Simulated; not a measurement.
# CH7FSiSn: the cost of one run

Computed with an electronic-structure code, driven from Python. Level of theory: B3LYP/def2-TZVP.

### 1 The structure

Bond lengths: C1–Sn2 2.091 Å, Sn2–F3 1.912 Å, Sn2–Si4 2.489 Å, C1–H5 1.163 Å, C1–H6 1.109 Å, C1–H7 1.129 Å, Sn2–H8 1.717 Å, Si4–H9 1.537 Å, Si4–H10 1.413 Å, Si4–H11 1.463 Å. Angles (14 of 18 angles, heavy atoms first): C1–Sn2–F3 108.3°, C1–Sn2–Si4 110.1°, F3–Sn2–Si4 107.6°, C1–Sn2–H8 109.9°, F3–Sn2–H8 108.9°, Si4–Sn2–H8 111.8°, Sn2–C1–H5 109.7°, Sn2–C1–H6 114.1°, Sn2–C1–H7 112.1°, Sn2–Si4–H9 106.0°, Sn2–Si4–H10 111.5°, Sn2–Si4–H11 110.1°, H5–C1–H6 106.8°, H5–C1–H7 105.8°.

The script holds or builds the structure itself.

### 2 The script

tae.py reads:

```python
# -*- coding: utf-8 -*-
from collections import Counter

import dft


def energy_of(molecule, charge=0, unpaired=0):
    calc = (
        molecule.calculation()
        .basis(gaussian="def2-TZVP")
        .functional("b3lyp")
    )
    if charge:
        calc = calc.charge(charge)
    if unpaired:
        calc = calc.spin("collinear", total=unpaired)
    report = calc.run().report
    if report["published_state_doubts"]:
        print("  doubts:", report["published_state_doubts"])
    return report["free_energy_ev"]

geometry_ang = [
    ("C", (-0.0359, 1.6648, 0.8387)),
    ("Sn", (0.3992, -0.3785, 0.7505)),
    ("F", (2.2911, -0.5975, 0.9223)),
    ("Si", (-0.2685, -1.302, -1.4618)),
    ("H", (-1.1791, 1.8288, 0.7001)),
    ("H", (0.2425, 2.1467, 1.7983)),
    ("H", (0.4599, 2.2413, 0.0046)),
    ("H", (-0.3768, -1.1977, 2.0449)),
    ("H", (-1.7918, -1.1198, -1.5551)),
    ("H", (0.3464, -0.5996, -2.5228)),
    ("H", (-0.0216, -2.7436, -1.499)),
]
geometry = dft.Crystal.molecule()
for symbol, xyz in geometry_ang:
    geometry = geometry.atom(symbol, xyz)

unpaired = {"C": 2, "Sn": 2, "F": 1, "Si": 2, "H": 1}
counts = Counter(site.symbol for site in geometry.cartesian_sites)
atom_energy = {s: energy_of(dft.Crystal.molecule().atom(s, (0, 0, 0)), 0, unpaired[s]) for s in counts}
whole = energy_of(geometry, 0, 0)
for s, e in atom_energy.items():
    print(f"{s:2s} x{counts[s]}  {e:14.5f} eV")
print(f"CH7FSiSn: {whole:.5f} eV")
split = sum(counts[s] * e for s, e in atom_energy.items()) - whole
print(f"atomisation energy (no zero-point term): {23.060548 * split:.1f} kcal/mol, {split / sum(counts.values()):.3f} eV an atom")
```

### 3 The run

Launch:

```console
$ python tae.py
```

**Question.** How long does this script take on 1 thread of Arm Neoverse V1, shared host, and how much memory does it need?

About 10 s, with a peak of 0.41 GiB.
